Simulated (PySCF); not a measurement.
# PmH₆O₆ (-3): ligand-field states, part 2 of 2

PySCF 2.14.0. Atoms count from 0. The steps go on from the part before.

## Step 5: Ligand-field states: state-averaged CASSCF (axial bond length × 1.05) in water

Job settings and geometry (Å):

```
{"job": {"kind": "lf", "basis": {"metal": "x2c-TZVPall", "ligand": "x2c-SVPall"}, "nevpt": false, "solvent": "water", "reuse": true}, "charge": -3, "metal": "Pm", "open_shell": "f4"}
Pm     0.000000     0.000000     0.000000
O      0.000000     0.000000     2.457000
H      0.800000     0.000000     2.997000
O      0.000000     0.000000    -2.457000
H     -0.800000     0.000000    -2.997000
O      2.340000     0.000000     0.000000
H      2.880000     0.800000     0.000000
O     -2.340000     0.000000     0.000000
H     -2.880000    -0.800000     0.000000
O      0.000000     2.340000     0.000000
H      0.000000     2.880000     0.800000
O     -0.000000    -2.340000     0.000000
H     -0.000000    -2.880000    -0.800000
```

Level: state-averaged CASSCF of the metal f shell, state-interaction spin-orbit coupling.

The program printed:

```text
basis functions 218, electrons 118, active (4e, 7o)
start from the orbitals of the previous structure
stage 1: DIIS on the effective Fock matrix, level shift 0.30
cycle   1  E = -10468.0977768149  dE = -1.047e+04  max|g| = 1.820e+01
cycle   2  E = -10469.5446665145  dE = -1.447e+00  max|g| = 4.294e-01
cycle   3  E = -10469.6165073195  dE = -7.184e-02  max|g| = 7.844e-02
cycle   4  E = -10469.5917607327  dE =  2.475e-02  max|g| = 2.575e-01
cycle   5  E = -10469.5922460761  dE = -4.853e-04  max|g| = 2.474e-01
cycle   6  E = -10469.6041306226  dE = -1.188e-02  max|g| = 1.807e-01
cycle   7  E = -10469.6083804519  dE = -4.250e-03  max|g| = 1.875e-01
cycle   8  E = -10469.6020550393  dE =  6.325e-03  max|g| = 2.613e-01
cycle   9  E = -10469.5897846257  dE =  1.227e-02  max|g| = 3.049e-01
cycle  10  E = -10469.5341017723  dE =  5.568e-02  max|g| = 5.631e-01
cycle  11  E = -10469.3764906478  dE =  1.576e-01  max|g| = 8.890e-01
cycle  12  E = -10469.0222966011  dE =  3.542e-01  max|g| = 1.293e+00
cycle  13  E = -10468.3495989898  dE =  6.727e-01  max|g| = 1.546e+00
cycle  14  E = -10467.4606798451  dE =  8.889e-01  max|g| = 1.419e+00
cycle  15  E = -10465.9218377669  dE =  1.539e+00  max|g| = 2.812e+00
stage 2: quasi-Newton rotations from the point of smallest gradient
cycle  17  E = -10469.6302856061  dE = -1.378e-02  max|g| = 1.631e-02
cycle  18  E = -10469.6312488024  dE = -9.632e-04  max|g| = 1.555e-02
cycle  19  E = -10469.6314411693  dE = -1.924e-04  max|g| = 3.592e-03
cycle  20  E = -10469.6314499386  dE = -8.769e-06  max|g| = 3.851e-04
cycle  21  E = -10469.6314506325  dE = -6.938e-07  max|g| = 1.694e-04
cycle  22  E = -10469.6314507055  dE = -7.307e-08  max|g| = 5.994e-05
cycle  23  E = -10469.6314507186  dE = -1.311e-08  max|g| = 2.256e-05
cycle  24  E = -10469.6314507196  dE = -9.131e-10  max|g| = 4.219e-06
converged average energy = -10469.6314507196

 mult deg   label        CASSCF/cm-1   NEVPT2/cm-1
   5   1   5Ag                 0.0
   5   1   5Ag                72.2
   5   1   5Ag                88.4
   5   1   5Ag               113.2
   5   1   5Ag               154.3
   5   1   5Ag               186.8
   5   1   5Ag               205.7
   5   1   5Ag               477.5
   5   1   5Ag               581.0
   5   1   5Ag               659.9
   5   1   5Ag               742.0
   5   1   5Ag               748.2
   5   1   5Ag               860.4
   5   1   5Ag             14756.0
   5   1   5Ag             14936.5
   5   1   5Ag             15009.5
   5   1   5Ag             15025.1
   5   1   5Ag             15094.5
   5   1   5Ag             15357.3
   5   1   5Ag             15489.0
   5   1   5Ag             15558.2
   3   1   3Ag             17844.8
   3   1   3Ag             17851.9
   3   1   3Ag             17855.9
   3   1   3Ag             17873.2
   3   1   3Ag             17909.5
   3   1   3Ag             17911.4
   3   1   3Ag             17946.7
   3   1   3Ag             17994.2
   3   1   3Ag             17999.3
   3   1   3Ag             18014.9
   3   1   3Ag             18015.3
   3   1   3Ag             18033.1
   3   1   3Ag             18046.5
   3   1   3Ag             18051.6
   3   1   3Ag             18057.9
   3   1   3Ag             22458.7
   3   1   3Ag             22472.7
   3   1   3Ag             22476.8
   3   1   3Ag             22525.2
   3   1   3Ag             22539.0
   5   1   5Ag             22975.5
   3   1   3Ag             22994.6
   3   1   3Ag             23010.7
   3   1   3Ag             23136.0
   3   1   3Ag             23223.1
   3   1   3Ag             23274.2
   3   1   3Ag             23318.7
   5   1   5Ag             23335.1
   5   1   5Ag             23349.4
   5   1   5Ag             23371.8
   5   1   5Ag             23607.2
   5   1   5Ag             23760.8
   5   1   5Ag             24033.9
   5   1   5Ag             24072.7
   5   1   5Ag             24155.8
   3   1   3Ag             24263.0
   3   1   3Ag             24285.6
   3   1   3Ag             24297.7
   3   1   3Ag             24320.5

spin-orbit levels / cm-1
      0.00  x1  5Ag 0.22 5Ag 0.20 5Ag 0.20
     27.42  x1  5Ag 0.20 5Ag 0.18 5Ag 0.16
     60.25  x1  5Ag 0.22 5Ag 0.21 5Ag 0.19
    276.61  x1  5Ag 0.19 5Ag 0.18 5Ag 0.13
    290.71  x1  5Ag 0.22 5Ag 0.20 5Ag 0.14
    352.49  x1  5Ag 0.14 5Ag 0.13 5Ag 0.13
    361.72  x1  5Ag 0.12 5Ag 0.11 5Ag 0.11
    402.62  x1  5Ag 0.18 5Ag 0.14 5Ag 0.12
    408.57  x1  5Ag 0.18 5Ag 0.14 5Ag 0.11
   1660.46  x1  5Ag 0.18 5Ag 0.15 5Ag 0.13
   1706.97  x1  5Ag 0.17 5Ag 0.12 5Ag 0.09
   1716.71  x1  5Ag 0.14 5Ag 0.12 5Ag 0.10
   1744.09  x1  5Ag 0.18 5Ag 0.15 5Ag 0.14
   1769.77  x1  5Ag 0.18 5Ag 0.16 5Ag 0.10
   1786.27  x1  5Ag 0.11 5Ag 0.09 5Ag 0.09
   1800.23  x1  5Ag 0.16 5Ag 0.16 5Ag 0.16
   1811.16  x1  5Ag 0.16 5Ag 0.15 5Ag 0.11
   1863.39  x1  5Ag 0.19 5Ag 0.15 5Ag 0.10
   1872.65  x1  5Ag 0.20 5Ag 0.13 5Ag 0.12
   1884.10  x1  5Ag 0.19 5Ag 0.16 5Ag 0.15
   3343.90  x1  5Ag 0.19 5Ag 0.19 5Ag 0.18
   3363.22  x1  5Ag 0.25 5Ag 0.12 5Ag 0.12
   3375.69  x1  5Ag 0.17 5Ag 0.14 5Ag 0.12
   3418.60  x1  5Ag 0.15 5Ag 0.11 5Ag 0.10
   3437.67  x1  5Ag 0.13 5Ag 0.12 5Ag 0.11
   3446.73  x1  5Ag 0.14 5Ag 0.13 5Ag 0.13
   3458.46  x1  5Ag 0.24 5Ag 0.14 5Ag 0.09
   3477.15  x1  5Ag 0.14 5Ag 0.14 5Ag 0.10
   3522.03  x1  5Ag 0.22 5Ag 0.14 5Ag 0.13
   3525.70  x1  5Ag 0.21 5Ag 0.18 5Ag 0.11
```

Run time: 36 s. Hardware: 1 thread of Arm Neoverse V1, shared host; peak memory 0.72 GiB.

Warnings kept with the result: spin Hamiltonian not valid, low-lying orbital states.

In short:

```
             quantity      value
spin-orbit constant ζ  1057 cm⁻¹
```

Powder susceptibility:

```
T (K)  χT (cm³ K/mol)  μ(eff)
    2           0.040    0.56
   20           0.343    1.66
  100           0.653    2.29
  300           0.894    2.67
```

## Step 6: Ligand-field states: state-averaged CASSCF (axial bond length × 1.1) in water

Settings changed since step 5:

```diff
@@ -2,6 +2,6 @@
 Pm     0.000000     0.000000     0.000000
-O      0.000000     0.000000     2.457000
-H      0.800000     0.000000     2.997000
-O      0.000000     0.000000    -2.457000
-H     -0.800000     0.000000    -2.997000
+O      0.000000     0.000000     2.574000
+H      0.800000     0.000000     3.114000
+O      0.000000     0.000000    -2.574000
+H     -0.800000     0.000000    -3.114000
 O      2.340000     0.000000     0.000000
```

With the program's defaults for keys left out, this is: state-averaged CASSCF of the metal f shell, state-interaction spin-orbit coupling.

The program printed:

```text
basis functions 218, electrons 118, active (4e, 7o)
start from the orbitals of the previous structure
stage 1: DIIS on the effective Fock matrix, level shift 0.30
cycle   1  E = -10469.3996397686  dE = -1.047e+04  max|g| = 6.843e+00
cycle   2  E = -10469.6119627189  dE = -2.123e-01  max|g| = 1.624e-01
cycle   3  E = -10469.6226812722  dE = -1.072e-02  max|g| = 3.965e-02
cycle   4  E = -10469.6122062467  dE =  1.048e-02  max|g| = 1.122e-01
cycle   5  E = -10469.6017023344  dE =  1.050e-02  max|g| = 1.593e-01
cycle   6  E = -10469.5718667936  dE =  2.984e-02  max|g| = 2.718e-01
cycle   7  E = -10469.5107156261  dE =  6.115e-02  max|g| = 3.432e-01
cycle   8  E = -10469.3328102697  dE =  1.779e-01  max|g| = 7.763e-01
cycle   9  E = -10468.9126029478  dE =  4.202e-01  max|g| = 1.486e+00
cycle  10  E = -10468.2819254804  dE =  6.307e-01  max|g| = 2.064e+00
cycle  11  E = -10467.4329998566  dE =  8.489e-01  max|g| = 2.642e+00
cycle  12  E = -10466.3644456440  dE =  1.069e+00  max|g| = 2.850e+00
cycle  13  E = -10465.2140327546  dE =  1.150e+00  max|g| = 2.670e+00
cycle  14  E = -10463.7831538426  dE =  1.431e+00  max|g| = 3.584e+00
cycle  15  E = -10461.1940635302  dE =  2.589e+00  max|g| = 4.635e+00
stage 2: quasi-Newton rotations from the point of smallest gradient
cycle  17  E = -10469.6251634029  dE = -2.482e-03  max|g| = 7.489e-03
cycle  18  E = -10469.6253354755  dE = -1.721e-04  max|g| = 6.752e-03
cycle  19  E = -10469.6253622827  dE = -2.681e-05  max|g| = 1.735e-03
cycle  20  E = -10469.6253641485  dE = -1.866e-06  max|g| = 1.493e-04
cycle  21  E = -10469.6253642824  dE = -1.339e-07  max|g| = 8.718e-05
cycle  22  E = -10469.6253643001  dE = -1.768e-08  max|g| = 2.676e-05
cycle  23  E = -10469.6253643027  dE = -2.659e-09  max|g| = 1.016e-05
cycle  24  E = -10469.6253643029  dE = -1.764e-10  max|g| = 2.204e-06
converged average energy = -10469.6253643029

 mult deg   label        CASSCF/cm-1   NEVPT2/cm-1
   5   1   5Ag                 0.0
   5   1   5Ag                65.1
   5   1   5Ag                90.7
   5   1   5Ag               117.0
   5   1   5Ag               175.9
   5   1   5Ag               215.1
   5   1   5Ag               239.4
   5   1   5Ag               388.1
   5   1   5Ag               488.6
   5   1   5Ag               711.4
   5   1   5Ag               771.1
   5   1   5Ag               775.4
   5   1   5Ag               854.0
   5   1   5Ag             14776.9
   5   1   5Ag             14939.1
   5   1   5Ag             15011.9
   5   1   5Ag             15042.2
   5   1   5Ag             15110.2
   5   1   5Ag             15278.7
   5   1   5Ag             15508.5
   5   1   5Ag             15599.7
   3   1   3Ag             17851.7
   3   1   3Ag             17859.7
   3   1   3Ag             17863.0
   3   1   3Ag             17875.9
   3   1   3Ag             17940.4
   3   1   3Ag             17946.1
   3   1   3Ag             17950.6
   3   1   3Ag             18007.3
   3   1   3Ag             18008.2
   3   1   3Ag             18021.3
   3   1   3Ag             18024.4
   3   1   3Ag             18048.7
   3   1   3Ag             18062.4
   3   1   3Ag             18074.4
   3   1   3Ag             18078.3
   3   1   3Ag             22492.4
   3   1   3Ag             22508.5
   3   1   3Ag             22517.6
   3   1   3Ag             22553.6
   3   1   3Ag             22581.4
   3   1   3Ag             22895.9
   3   1   3Ag             22907.4
   5   1   5Ag             23022.8
   3   1   3Ag             23186.8
   3   1   3Ag             23275.2
   3   1   3Ag             23321.1
   5   1   5Ag             23355.4
   5   1   5Ag             23378.6
   3   1   3Ag             23379.3
   5   1   5Ag             23413.4
   5   1   5Ag             23574.8
   5   1   5Ag             23830.3
   5   1   5Ag             24019.7
   5   1   5Ag             24092.3
   5   1   5Ag             24166.3
   3   1   3Ag             24299.2
   3   1   3Ag             24336.7
   3   1   3Ag             24339.2
   3   1   3Ag             24360.5

spin-orbit levels / cm-1
      0.00  x1  5Ag 0.22 5Ag 0.20 5Ag 0.20
     45.00  x1  5Ag 0.18 5Ag 0.18 5Ag 0.17
     75.84  x1  5Ag 0.21 5Ag 0.20 5Ag 0.18
    230.38  x1  5Ag 0.24 5Ag 0.22 5Ag 0.11
    241.29  x1  5Ag 0.27 5Ag 0.24 5Ag 0.13
    359.71  x1  5Ag 0.17 5Ag 0.12 5Ag 0.12
    368.30  x1  5Ag 0.17 5Ag 0.14 5Ag 0.11
    423.22  x1  5Ag 0.19 5Ag 0.13 5Ag 0.13
    434.20  x1  5Ag 0.21 5Ag 0.14 5Ag 0.14
   1645.08  x1  5Ag 0.25 5Ag 0.17 5Ag 0.11
   1692.75  x1  5Ag 0.21 5Ag 0.15 5Ag 0.10
   1709.93  x1  5Ag 0.12 5Ag 0.11 5Ag 0.11
   1723.44  x1  5Ag 0.24 5Ag 0.21 5Ag 0.18
   1759.85  x1  5Ag 0.14 5Ag 0.13 5Ag 0.12
   1791.21  x1  5Ag 0.15 5Ag 0.12 5Ag 0.12
   1817.70  x1  5Ag 0.23 5Ag 0.16 5Ag 0.16
   1836.17  x1  5Ag 0.18 5Ag 0.14 5Ag 0.14
   1867.50  x1  5Ag 0.20 5Ag 0.18 5Ag 0.13
   1882.42  x1  5Ag 0.28 5Ag 0.20 5Ag 0.18
   1897.81  x1  5Ag 0.26 5Ag 0.19 5Ag 0.14
   3332.91  x1  5Ag 0.21 5Ag 0.17 5Ag 0.16
   3349.53  x1  5Ag 0.21 5Ag 0.14 5Ag 0.12
   3370.22  x1  5Ag 0.13 5Ag 0.13 5Ag 0.12
   3407.16  x1  5Ag 0.25 5Ag 0.18 5Ag 0.13
   3428.00  x1  5Ag 0.38 5Ag 0.20 5Ag 0.06
   3432.68  x1  5Ag 0.25 5Ag 0.16 5Ag 0.11
   3458.72  x1  5Ag 0.18 5Ag 0.17 5Ag 0.08
   3497.93  x1  5Ag 0.16 5Ag 0.16 5Ag 0.15
   3530.27  x1  5Ag 0.28 5Ag 0.16 5Ag 0.13
   3540.34  x1  5Ag 0.23 5Ag 0.15 5Ag 0.11
```

It took 35 s on 1 thread of Arm Neoverse V1, shared host; peak memory 0.72 GiB.

Warnings kept with the result: spin Hamiltonian not valid, low-lying orbital states.

In short:

```
             quantity      value
spin-orbit constant ζ  1058 cm⁻¹
```

Powder susceptibility:

```
T (K)  χT (cm³ K/mol)  μ(eff)
    2           0.028    0.47
   20           0.269    1.47
  100           0.654    2.29
  300           0.900    2.68
```

## Step 7: Ligand field across the series

From the CASSCF states (cm⁻¹; the spread is that of the fitted one-electron ligand-field levels):

```
step                   setting  ground state  next state  orbital spread     ζ  μ(eff), 300 K
   2                  as given           5Ag   5Ag at 92            1480  1055           2.66
   3   axial bond length × 0.9           5Ag   5Ag at 34            2576  1051           2.50
   4  axial bond length × 0.95           5Ag   5Ag at 62            1911  1054           2.61
   5  axial bond length × 1.05           5Ag   5Ag at 72            1523  1057           2.67
   6   axial bond length × 1.1           5Ag   5Ag at 65            1595  1058           2.68
```

## Step 8: Outcome

What follows sums up all 2 parts.

```
                                                                 quantity       value
           spin-orbit constant ζ (step 2, state-averaged CASSCF in water)   1055 cm⁻¹
        ground multiplicity, μ(eff) at 300 K (step 2, 6 donors at 2.34 Å)  5, 2.66 μB
ground multiplicity, μ(eff) at 300 K (step 3, 6 donors at 2.11 to 2.34 Å)  5, 2.50 μB
ground multiplicity, μ(eff) at 300 K (step 4, 6 donors at 2.22 to 2.34 Å)  5, 2.61 μB
ground multiplicity, μ(eff) at 300 K (step 5, 6 donors at 2.34 to 2.46 Å)  5, 2.67 μB
ground multiplicity, μ(eff) at 300 K (step 6, 6 donors at 2.34 to 2.57 Å)  5, 2.68 μB
```

In words: In step 2, χT goes from 0.24 at 2 K to 0.88 cm³ K/mol at 300 K, as higher levels fill or mix in. The spread of the ligand-field levels runs from 1480 cm⁻¹ (as given) to 2576 cm⁻¹ (axial bond length × 0.9); μ(eff) at 300 K: 2.50 to 2.68 μB.
